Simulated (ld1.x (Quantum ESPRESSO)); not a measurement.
# An ultrasoft potential for Cd, from input to tests

Task: generate the file, and judge it by its errors in other configurations, its logarithmic derivatives, its ghosts and its cutoff.

Program: ld1.x (Quantum ESPRESSO) 7.5. Reference atom: PBE, scalar-relativistic, spherical and spin-unpolarised. All values are calculated.

### 1 Settings

The settings as typed:

```json
{"element": "cadmium (Cd, Z = 48)", "type": "ultrasoft", "frozen core": "[Ar] 3d10", "valence charge": "20", "reference configuration": "4s2 4p6 4d10 5s1 5p0 (charge +1)", "partial waves": "4s (bound): rcut 1.15, rcutus 1.35 bohr; 5s (bound): rcut 1.15, rcutus 1.35 bohr; 4p (bound): rcut 1.25, rcutus 1.40 bohr; 5p (bound, empty): rcut 1.25, rcutus 1.40 bohr; 4d (bound): rcut 1.35, rcutus 1.55 bohr; 4d channel at -0.1 Ry: rcut 1.35, rcutus 1.55 bohr", "local potential": "all-electron potential smoothed inside 1.10 bohr (lloc = -1)", "core correction": "a·sin(br)/r model core, default radius (core density twice the valence density)", "augmentation charge": "PSQ, inside the norm-conserving radii"}
```

An earlier all-electron run gives the scale for the radii.

All-electron outer shells of the reference configuration (PBE, scalar-relativistic, ld1.x):

```json
{"shell": "3p", "level (eV)": "-610.05", "outermost node (bohr)": "0.14", "outermost maximum (bohr)": "0.32"}
{"shell": "3d", "level (eV)": "-402.41", "outermost node (bohr)": "–", "outermost maximum (bohr)": "0.27"}
{"shell": "4s", "level (eV)": "-114.75", "outermost node (bohr)": "0.43", "outermost maximum (bohr)": "0.79"}
{"shell": "4p", "level (eV)": "-75.82", "outermost node (bohr)": "0.43", "outermost maximum (bohr)": "0.84"}
{"shell": "4d", "level (eV)": "-20.51", "outermost node (bohr)": "0.42", "outermost maximum (bohr)": "0.98"}
{"shell": "5s", "level (eV)": "-13.06", "outermost node (bohr)": "1.06", "outermost maximum (bohr)": "2.23"}
{"shell": "5p", "level (eV)": "-7.37", "outermost node (bohr)": "1.19", "outermost maximum (bohr)": "2.83"}
```

### 2 Generation

Contents of Cd.in:

```
 &input
   title='Cd', zed=48., rel=1, dft='PBE', iswitch=3,
   config='[Kr] 4d10 5s1 5p0',
   nld=3, rlderiv=1.70, eminld=-10.0, emaxld=5.0, deld=0.04
 /
 &inputp
   pseudotype=3, tm=.true., lloc=-1, rcloc=1.10,
   nlcc=.true.,
   which_augfun='PSQ', rmatch_augfun_nc=.true.,
   file_pseudopw='Cd.UPF', file_wfcaegen='ae.wfc', file_wfcncgen='nc.wfc', file_beta='beta', file_chi='chi', file_wfcusgen='us.wfc'
 /
6
4S  1  0   2.00   0.00  1.15  1.35  0.0
5S  2  0   1.00   0.00  1.15  1.35  0.0
4P  2  1   6.00   0.00  1.25  1.40  0.0
5P  3  1   0.00   0.00  1.25  1.40  0.0
4D  3  2  10.00   0.00  1.35  1.55  0.0
4D  3  2   0.00  -0.10  1.35  1.55  0.0
 &test
   configts(1)='4s2 4p6 4d10 5s1 5p0'
 /
```

Run with:

```
$ ld1.x < Cd.in > Cd.out
```

The output, Cd.out (without the banner and most projector matrices):

```text
     Program LD1 v.7.5
     --------------------------- All-electron run ----------------------------

     Cd
     scalar relativistic calculation

     atomic number is 48.00
     dft =PBE   lsd =0 sic =0 latt =0  beta=0.20 tr2=1.0E-14
     Exchange-correlation= PBE
                           (   1   4   3   4   0   0   0)
     mesh =1239 r(mesh) =  99.86297 a.u. xmin = -7.00 dx = 0.01250
     1 Ry =  13.60569312 eV, c = 137.03599908

     n l     nl                  e(Ry)          e(Ha)          e(eV)
     1 0     1S 1( 2.00)     -1950.2585      -975.1292    -26534.6180
     2 0     2S 1( 2.00)      -290.0848      -145.0424     -3946.8042
     2 1     2P 1( 6.00)      -260.3516      -130.1758     -3542.2635
     3 0     3S 1( 2.00)       -54.5908       -27.2954      -742.7459
     3 1     3P 1( 6.00)       -44.8376       -22.4188      -610.0466
     4 0     4S 1( 2.00)        -8.4343        -4.2171      -114.7540
     4 1     4P 1( 6.00)        -5.5727        -2.7863       -75.8198
     3 2     3D 1(10.00)       -29.5763       -14.7882      -402.4063
     4 2     4D 1(10.00)        -1.5075        -0.7537       -20.5100
     5 0     5S 1( 1.00)        -0.9597        -0.4799       -13.0579
     5 1     5P 1( 0.00)        -0.5420        -0.2710        -7.3746

     final scf error:  2.3E-15 reached in  28 iterations

     Etot =  -11188.632128 Ry,   -5594.316064 Ha, -152229.095197 eV

     Ekin =   11642.799731 Ry,    5821.399866 Ha,  158408.360233 eV
     Encl =  -27022.639846 Ry,  -13511.319923 Ha, -367661.745121 eV
     Eh   =    4499.395803 Ry,    2249.697901 Ha,   61217.398530 eV
     Exc  =    -308.187815 Ry,    -154.093908 Ha,   -4193.108839 eV

     normalization and overlap integrals

     s(1S/1S) =  1.000000  <r> =   0.0304  <r2> =    0.0012  r(max) =   0.0196
     s(2S/2S) =  1.000000  <r> =   0.1317  <r2> =    0.0204  r(max) =   0.1112
     s(2P/2P) =  1.000000  <r> =   0.1149  <r2> =    0.0161  r(max) =   0.0888
     s(3S/3S) =  1.000000  <r> =   0.3583  <r2> =    0.1468  r(max) =   0.3259
     s(3P/3P) =  1.000000  <r> =   0.3571  <r2> =    0.1480  r(max) =   0.3178
     s(4S/4S) =  1.000000  <r> =   0.8794  <r2> =    0.8761  r(max) =   0.7916
     s(4P/4P) =  1.000000  <r> =   0.9603  <r2> =    1.0567  r(max) =   0.8427
     s(3D/3D) =  1.000000  <r> =   0.3347  <r2> =    0.1333  r(max) =   0.2668
     s(4D/4D) =  1.000000  <r> =   1.2720  <r2> =    1.9586  r(max) =   0.9790
     s(5S/5S) =  1.000000  <r> =   2.6503  <r2> =    8.0032  r(max) =   2.2340
     s(5P/5P) =  1.000000  <r> =   3.4559  <r2> =   13.7146  r(max) =   2.8329

     ------------------------ End of All-electron run ------------------------

     --------------------- Generating US pseudopotential ---------------------

      Generating local potential from pseudized AE potential:
      Matching radius rcloc =   1.1000

      Local pseudo, rcloc= 1.109 Estimated cut-off energy=    20.23 Ry

      Computing core charge for nlcc:

       r > 0.57 : true rho core
       r < 0.57 : rho core = a sin(br)/r    a=  48.86  b=   4.73

      Integrated core pseudo-charge :   7.51
      Wfc-us  4S rcutus= 1.355  Estimated cut-off energy=    29.65 Ry
      Wfc-us  5S rcutus= 1.355  Estimated cut-off energy=    59.03 Ry
      Wfc-us  4P rcutus= 1.389  Estimated cut-off energy=    43.51 Ry
      Wfc-us  5P rcutus= 1.389  Estimated cut-off energy=    77.62 Ry
      Wfc-us  4D rcutus= 1.535  Estimated cut-off energy=    49.36 Ry
      Wfc-us  4D rcutus= 1.535  Estimated cut-off energy=    59.14 Ry

     Q pseudized with Bessel functions
     Expected ecutrho=     259.0892 due to l1=  2   l2=  2

     ------------------- End of pseudopotential generation -------------------

     [... the all-electron block is printed once more ...]


     Computing logarithmic derivative in   1.70757
     Computing logarithmic derivative in   1.70757
     Computing the partial wave expansion
     R is outside the sphere for l=    0 j= 0.00
     R is outside the sphere for l=    0 j= 0.00
     R is outside the sphere for l=    1 j= 0.00
     R is outside the sphere for l=    1 j= 0.00
     R is outside the sphere for l=    2 j= 0.00
     R is outside the sphere for l=    2 j= 0.00

     ---------------------- Testing the pseudopotential ----------------------

     Cd
     scalar relativistic calculation

     atomic number is 48.00   valence charge is 20.00
     dft =PBE   lsd =0 sic =0 latt =0  beta=0.20 tr2=1.0E-14
     mesh =1239 r(mesh) =  99.86297 xmin = -7.00 dx = 0.01250

     n l     nl             e AE (Ry)        e PS (Ry)    De AE-PS (Ry)
     1 0     4S   1( 2.00)       -8.43427       -8.43425       -0.00002
     2 1     4P   1( 6.00)       -5.57265       -5.57264       -0.00001
     3 2     4D   1(10.00)       -1.50745       -1.50743       -0.00003
     2 0     5S   1( 1.00)       -0.95974       -0.95973       -0.00000
     3 1     5P   1( 0.00)       -0.54202       -0.54200       -0.00002

     eps = 7.1E-15  iter =  9

     Etot =  -11188.632128 Ry,   -5594.316064 Ha, -152229.095197 eV
     Etotps =  -361.050559 Ry,    -180.525279 Ha,   -4912.343107 eV

     Ekin =     111.282206 Ry,      55.641103 Ha,    1514.071539 eV
     Encl =    -748.230582 Ry,    -374.115291 Ha,  -10180.195688 eV
     Ehrt =     279.107198 Ry,     139.553599 Ha,    3797.446887 eV
     Ecxc =     -57.935590 Ry,     -28.967795 Ha,    -788.253862 eV
     (Ecc =     -23.524265 Ry,     -11.762132 Ha,    -320.063928 eV)
     Epseu=      54.726210 Ry,      27.363105 Ha,     744.588017 eV

     ---------------------- End of pseudopotential test ----------------------
```

Wall time 1.8 s (1 thread of Neoverse-V2, shared host). (Generation and the later configuration tests together.)

All-electron and pseudo partial waves u(r) = r·R(r), from the program's wave files:

| r (bohr) | 5p AE | 5p PS | 5s AE | 5s PS |
| --- | --- | --- | --- | --- |
| 0.078 | -0.0948 | -0.0148 | -0.1326 | -0.1563 |
| 0.155 | 0.0410 | -0.0559 | 0.0104 | -0.2991 |
| 0.232 | 0.1424 | -0.1169 | 0.1880 | -0.4203 |
| 0.310 | 0.1281 | -0.1889 | 0.1809 | -0.5130 |
| 0.388 | 0.0417 | -0.2599 | 0.0505 | -0.5704 |
| 0.465 | -0.0611 | -0.3186 | -0.1048 | -0.5907 |
| 0.542 | -0.1493 | -0.3579 | -0.2298 | -0.5766 |
| 0.620 | -0.2098 | -0.3731 | -0.3035 | -0.5315 |
| 0.698 | -0.2389 | -0.3627 | -0.3229 | -0.4614 |
| 0.775 | -0.2397 | -0.3301 | -0.2973 | -0.3747 |
| 0.852 | -0.2185 | -0.2803 | -0.2393 | -0.2775 |
| 0.930 | -0.1807 | -0.2188 | -0.1591 | -0.1742 |
| 1.008 | -0.1319 | -0.1522 | -0.0672 | -0.0709 |
| 1.085 | -0.0773 | -0.0861 | 0.0275 | 0.0281 |
| 1.162 | -0.0195 | -0.0222 | 0.1211 | 0.1222 |
| 1.240 | 0.0397 | 0.0393 | 0.2112 | 0.2117 |
| 1.318 | 0.0978 | 0.0978 | 0.2944 | 0.2945 |
| 1.395 | 0.1530 | 0.1530 | 0.3686 | 0.3686 |
| 1.472 | 0.2052 | 0.2052 | 0.4342 | 0.4342 |
| 1.550 | 0.2546 | 0.2546 | 0.4921 | 0.4921 |
| 1.628 | 0.3003 | 0.3003 | 0.5414 | 0.5414 |
| 1.705 | 0.3416 | 0.3416 | 0.5821 | 0.5821 |
| 1.782 | 0.3791 | 0.3791 | 0.6156 | 0.6156 |
| 1.860 | 0.4134 | 0.4134 | 0.6425 | 0.6425 |
| 1.938 | 0.4439 | 0.4439 | 0.6631 | 0.6631 |
| 2.015 | 0.4707 | 0.4707 | 0.6778 | 0.6778 |

### 3 Configuration tests

Contents of Cd.test.in:

```
 &input
   title='Cd', zed=48., rel=1, dft='PBE', iswitch=2,
   config='[Kr] 4d10 5s1 5p0'
 /
 &test
   file_pseudo='Cd.UPF', nconf=8,
   configts(1)='4s2 4p6 4d10 5s1 5p0',
   configts(2)='4s2 4p6 4d10 5s2 5p0',
   configts(3)='4s2 4p6 4d10 5s0 5p0',
   configts(4)='4s2 4p6 4d9 5s0 5p0',
   configts(5)='4s2 4p6 4d10 5s1 5p1',
   configts(6)='4s2 4p6 4d8 5s0 5p0',
   configts(7)='4s2 4p6 4d9 5s2 5p1',
   configts(8)='4s2 4p6 4d10 5s1.5 5p0'
 /
```

Run with:

```
$ ld1.x < Cd.test.in > Cd.test.out
```

Cd.test.out, the pseudopotential blocks:

```text
     ---------------------- Testing the pseudopotential ----------------------

     Cd
     scalar relativistic calculation

     atomic number is 48.00   valence charge is 20.00
     dft =PBE   lsd =0 sic =0 latt =0  beta=0.20 tr2=1.0E-14
     mesh =1239 r(mesh) =  99.86297 xmin = -7.00 dx = 0.01250

     n l     nl             e AE (Ry)        e PS (Ry)    De AE-PS (Ry)
     1 0     4S   1( 2.00)       -8.43427       -8.43425       -0.00002
     2 1     4P   1( 6.00)       -5.57265       -5.57264       -0.00001
     3 2     4D   1(10.00)       -1.50745       -1.50743       -0.00003
     2 0     5S   1( 1.00)       -0.95974       -0.95973       -0.00000
     3 1     5P   1( 0.00)       -0.54202       -0.54200       -0.00002

     eps = 7.1E-15  iter =  9

     Etot =  -11188.632128 Ry,   -5594.316064 Ha, -152229.095197 eV
     Etotps =  -361.050559 Ry,    -180.525279 Ha,   -4912.343107 eV

     Ekin =     111.282206 Ry,      55.641103 Ha,    1514.071539 eV
     Encl =    -748.230582 Ry,    -374.115291 Ha,  -10180.195688 eV
     Ehrt =     279.107198 Ry,     139.553599 Ha,    3797.446887 eV
     Ecxc =     -57.935590 Ry,     -28.967795 Ha,    -788.253862 eV
     (Ecc =     -23.524265 Ry,     -11.762132 Ha,    -320.063928 eV)
     Epseu=      54.726210 Ry,      27.363105 Ha,     744.588017 eV

     ---------------------- End of pseudopotential test ----------------------

     ---------------------- Testing the pseudopotential ----------------------

     Cd
     [...]
     n l     nl             e AE (Ry)        e PS (Ry)    De AE-PS (Ry)
     1 0     4S   1( 2.00)       -7.78479       -7.78264       -0.00215
     2 1     4P   1( 6.00)       -4.92199       -4.92022       -0.00177
     3 2     4D   1(10.00)       -0.86235       -0.86224       -0.00011
     2 0     5S   1( 2.00)       -0.41595       -0.41541       -0.00053
     3 1     5P   1( 0.00)       -0.08698       -0.08716        0.00018

     eps = 8.0E-15  iter = 15

     Etot =  -11189.313619 Ry,   -5594.656809 Ha, -152238.367353 eV
     Etotps =  -361.731770 Ry,    -180.865885 Ha,   -4921.611453 eV
     dEtot_ae =      -0.681491 Ry
     dEtot_ps =      -0.681211 Ry,   Delta E=      -0.000280 Ry

     [...]
     ---------------------- End of pseudopotential test ----------------------

     ---------------------- Testing the pseudopotential ----------------------

     Cd
     [...]
     n l     nl             e AE (Ry)        e PS (Ry)    De AE-PS (Ry)
     1 0     4S   1( 2.00)       -9.17447       -9.18027        0.00580  !
     2 1     4P   1( 6.00)       -6.31349       -6.31863        0.00514  !
     3 2     4D   1(10.00)       -2.23756       -2.23994        0.00238
     2 0     5S   1( 0.00)       -1.56658       -1.56928        0.00270
     3 1     5P   1( 0.00)       -1.07267       -1.07359        0.00092

     eps = 2.3E-15  iter = 11

     Etot =  -11187.373385 Ry,   -5593.686692 Ha, -152211.969123 eV
     Etotps =  -359.790481 Ry,    -179.895241 Ha,   -4895.198876 eV
     dEtot_ae =       1.258743 Ry
     dEtot_ps =       1.260078 Ry,   Delta E=      -0.001335 Ry

     [...]
     ---------------------- End of pseudopotential test ----------------------

     ---------------------- Testing the pseudopotential ----------------------

     Cd
     [...]
     n l     nl             e AE (Ry)        e PS (Ry)    De AE-PS (Ry)
     1 0     4S   1( 2.00)      -10.39555      -10.39938        0.00383
     2 1     4P   1( 6.00)       -7.51668       -7.52109        0.00441
     3 2     4D   1( 9.00)       -3.36791       -3.36980        0.00189
     2 0     5S   1( 0.00)       -2.37125       -2.37912        0.00787  !
     3 1     5P   1( 0.00)       -1.77919       -1.78223        0.00304

     eps = 3.8E-15  iter = 12

     Etot =  -11184.579779 Ry,   -5592.289889 Ha, -152173.960183 eV
     Etotps =  -356.994072 Ry,    -178.497036 Ha,   -4857.151790 eV
     dEtot_ae =       4.052349 Ry
     dEtot_ps =       4.056487 Ry,   Delta E=      -0.004138 Ry

     [...]
     ---------------------- End of pseudopotential test ----------------------

     ---------------------- Testing the pseudopotential ----------------------

     Cd
     [...]
     n l     nl             e AE (Ry)        e PS (Ry)    De AE-PS (Ry)
     1 0     4S   1( 2.00)       -7.93034       -7.93023       -0.00011
     2 1     4P   1( 6.00)       -5.06808       -5.06800       -0.00008
     3 2     4D   1(10.00)       -1.00419       -1.00414       -0.00005
     2 0     5S   1( 1.00)       -0.50918       -0.50916       -0.00003
     3 1     5P   1( 1.00)       -0.15257       -0.15256       -0.00001

     eps = 9.0E-16  iter =  9

     Etot =  -11188.970706 Ry,   -5594.485353 Ha, -152233.701793 eV
     Etotps =  -361.389193 Ry,    -180.694596 Ha,   -4916.950454 eV
     dEtot_ae =      -0.338579 Ry
     dEtot_ps =      -0.338634 Ry,   Delta E=       0.000055 Ry

     [...]
     ---------------------- End of pseudopotential test ----------------------

     ---------------------- Testing the pseudopotential ----------------------

     Cd
     [...]
     n l     nl             e AE (Ry)        e PS (Ry)    De AE-PS (Ry)
     1 0     4S   1( 2.00)      -11.72217      -11.71775       -0.00442
     2 1     4P   1( 6.00)       -8.82086       -8.81895       -0.00190
     3 2     4D   1( 8.00)       -4.59522       -4.59229       -0.00293
     2 0     5S   1( 0.00)       -3.24650       -3.26059        0.01409  !
     3 1     5P   1( 0.00)       -2.56540       -2.57083        0.00543  !

     eps = 8.4E-15  iter = 10

     Etot =  -11180.606266 Ry,   -5590.303133 Ha, -152119.897787 eV
     Etotps =  -353.020100 Ry,    -176.510050 Ha,   -4803.083144 eV
     dEtot_ae =       8.025862 Ry
     dEtot_ps =       8.030459 Ry,   Delta E=      -0.004598 Ry

     [...]
     ---------------------- End of pseudopotential test ----------------------

     ---------------------- Testing the pseudopotential ----------------------

     Cd
     [...]
     n l     nl             e AE (Ry)        e PS (Ry)    De AE-PS (Ry)
     1 0     4S   1( 2.00)       -8.26695       -8.26160       -0.00535  !
     2 1     4P   1( 6.00)       -5.38927       -5.38532       -0.00396
     3 2     4D   1( 9.00)       -1.26867       -1.26885        0.00018
     2 0     5S   1( 2.00)       -0.58792       -0.58667       -0.00125
     3 1     5P   1( 1.00)       -0.18563       -0.18584        0.00021

     eps = 8.1E-15  iter = 20

     Etot =  -11188.384156 Ry,   -5594.192078 Ha, -152225.721371 eV
     Etotps =  -360.802522 Ry,    -180.401261 Ha,   -4908.968399 eV
     dEtot_ae =       0.247972 Ry
     dEtot_ps =       0.248036 Ry,   Delta E=      -0.000065 Ry

     [...]
     ---------------------- End of pseudopotential test ----------------------

     ---------------------- Testing the pseudopotential ----------------------

     Cd
     [...]
     n l     nl             e AE (Ry)        e PS (Ry)    De AE-PS (Ry)
     1 0     4S   1( 2.00)       -8.09653       -8.09509       -0.00144
     2 1     4P   1( 6.00)       -5.23434       -5.23313       -0.00121
     3 2     4D   1(10.00)       -1.17254       -1.17228       -0.00026
     2 0     5S   1( 1.50)       -0.67852       -0.67806       -0.00047
     3 1     5P   1( 0.00)       -0.30181       -0.30182        0.00002

     eps = 4.4E-15  iter = 14

     Etot =  -11189.040914 Ry,   -5594.520457 Ha, -152234.657016 eV
     Etotps =  -361.459275 Ry,    -180.729637 Ha,   -4917.903967 eV
     dEtot_ae =      -0.408786 Ry
     dEtot_ps =      -0.408716 Ry,   Delta E=      -0.000070 Ry

     [...]
     ---------------------- End of pseudopotential test ----------------------
```

The tests as a table, with energies relative to 4s2 4p6 4d10 5s1 5p0.

| valence configuration | charge | ΔE all-electron (eV) | error AE − PS (meV) |
| --- | --- | --- | --- |
| 4s2 4p6 4d10 5s2 5p0 | 0 | -9.272 | -3.8 |
| 4s2 4p6 4d10 5s0 5p0 | +2 | 17.126 | -18 |
| 4s2 4p6 4d9 5s0 5p0 | +3 | 55.135 | -56 |
| 4s2 4p6 4d10 5s1 5p1 | 0 | -4.607 | +0.7 |
| 4s2 4p6 4d8 5s0 5p0 | +4 | 109.197 | -63 |
| 4s2 4p6 4d9 5s2 5p1 | 0 | 3.374 | -0.9 |
| 4s2 4p6 4d10 5s1.5 5p0 | +0.5 | -5.562 | -1.0 |

### 4 Does it scatter like the atom?

Taken from the files of the generation run. The phase is arctan(r·u′/u) with u = r·R, unwrapped, with energies in Ry. A pole is an energy at which the radial function vanishes at the test radius. The pseudo phase is shifted by a multiple of π to meet the all-electron one at the reference energy. Levels narrower than the energy grid can be missing from the poles. Left out: s, where the overlap operator is not positive , so their phases aren't trusted. The last column is the largest difference on the grid between −1 and +1 Ry.

```tsv
channel	radius (bohr)	reference (Ry)	poles AE	poles PS	window around the reference with phases within 0.05 rad (Ry)	largest difference near zero (rad)
p	1.71	-0.54	-4.98	-4.98	the whole range	0.000
d	1.71	-1.51	-0.09	-0.09	the whole range	0.000
```

Phases (rad) along the scan:

| E (Ry) | d AE | d PS | p AE | p PS |
| --- | --- | --- | --- | --- |
| -10.00 | 1.372 | 1.372 | 1.339 | 1.339 |
| -9.52 | 1.366 | 1.366 | 1.326 | 1.327 |
| -9.04 | 1.359 | 1.359 | 1.312 | 1.312 |
| -8.56 | 1.352 | 1.352 | 1.292 | 1.292 |
| -8.08 | 1.344 | 1.344 | 1.266 | 1.266 |
| -7.60 | 1.334 | 1.334 | 1.227 | 1.227 |
| -7.12 | 1.323 | 1.323 | 1.159 | 1.159 |
| -6.64 | 1.311 | 1.311 | 1.006 | 1.006 |
| -6.16 | 1.296 | 1.296 | 0.388 | 0.388 |
| -5.68 | 1.278 | 1.278 | -1.137 | -1.137 |
| -5.20 | 1.256 | 1.256 | -1.505 | -1.505 |
| -4.72 | 1.226 | 1.226 | -1.622 | -1.622 |
| -4.24 | 1.187 | 1.187 | -1.683 | -1.683 |
| -3.76 | 1.129 | 1.129 | -1.724 | -1.724 |
| -3.28 | 1.037 | 1.036 | -1.756 | -1.756 |
| -2.80 | 0.860 | 0.860 | -1.785 | -1.785 |
| -2.32 | 0.440 | 0.439 | -1.812 | -1.812 |
| -1.84 | -0.478 | -0.478 | -1.841 | -1.841 |
| -1.36 | -1.132 | -1.132 | -1.872 | -1.872 |
| -0.88 | -1.391 | -1.391 | -1.907 | -1.907 |
| -0.40 | -1.517 | -1.517 | -1.949 | -1.949 |
| 0.08 | -1.594 | -1.594 | -2.001 | -2.001 |
| 0.56 | -1.649 | -1.649 | -2.068 | -2.068 |
| 1.04 | -1.693 | -1.693 | -2.159 | -2.158 |
| 1.52 | -1.732 | -1.732 | -2.286 | -2.285 |
| 2.00 | -1.769 | -1.770 | -2.474 | -2.473 |
| 2.48 | -1.808 | -1.808 | -2.754 | -2.751 |
| 2.96 | -1.850 | -1.851 | -3.136 | -3.130 |
| 3.44 | -1.900 | -1.900 | -3.544 | -3.536 |
| 3.92 | -1.960 | -1.962 | -3.869 | -3.861 |
| 4.40 | -2.040 | -2.042 | -4.091 | -4.084 |
| 4.88 | -2.150 | -2.153 | -4.239 | -4.233 |

### 5 Plane-wave convergence, by spherical Bessel functions

A separate test, outside the generator: the pseudo-atom's Hamiltonian at the reference potential is diagonalised in spherical Bessel functions j_l(qr) that vanish at 20 bohr, with q² up to the cutoff.

No cutoffs are read. The overlap operator is not positive in s (lowest eigenvalue -49.791), so the test is not defined there. The ghost test is not conclusive.

### 6 Summary of results

```
                                                quantity                             value
                                                 cutoffs                    not determined
                                            bound ghosts                    not determined
                            largest test error (AE − PS)  -63 meV, for 4s2 4p6 4d8 5s0 5p0
largest phase difference near zero energy, channels read                         0.000 rad
         lowest eigenvalue of the overlap (Bessel basis)                       -49.791 (s)
               density cutoff estimated by the generator                            259 Ry
```

The overlap operator is not positive definite in s, so a plane-wave run would break down once the basis is large enough. By total energies transferability is fair: the largest error is 63 meV on 109.2 eV, for 4s2 4p6 4d8 5s0 5p0. That test lies far up in energy; among those under 40 eV, nearer to bonding, the largest error is 18 meV. No cutoffs are read. Ghosts could not be judged. Near zero energy the phases of the channels with partial waves that could be evaluated agree within 0.001 rad. All of this concerns the isolated atom, not yet a solid.
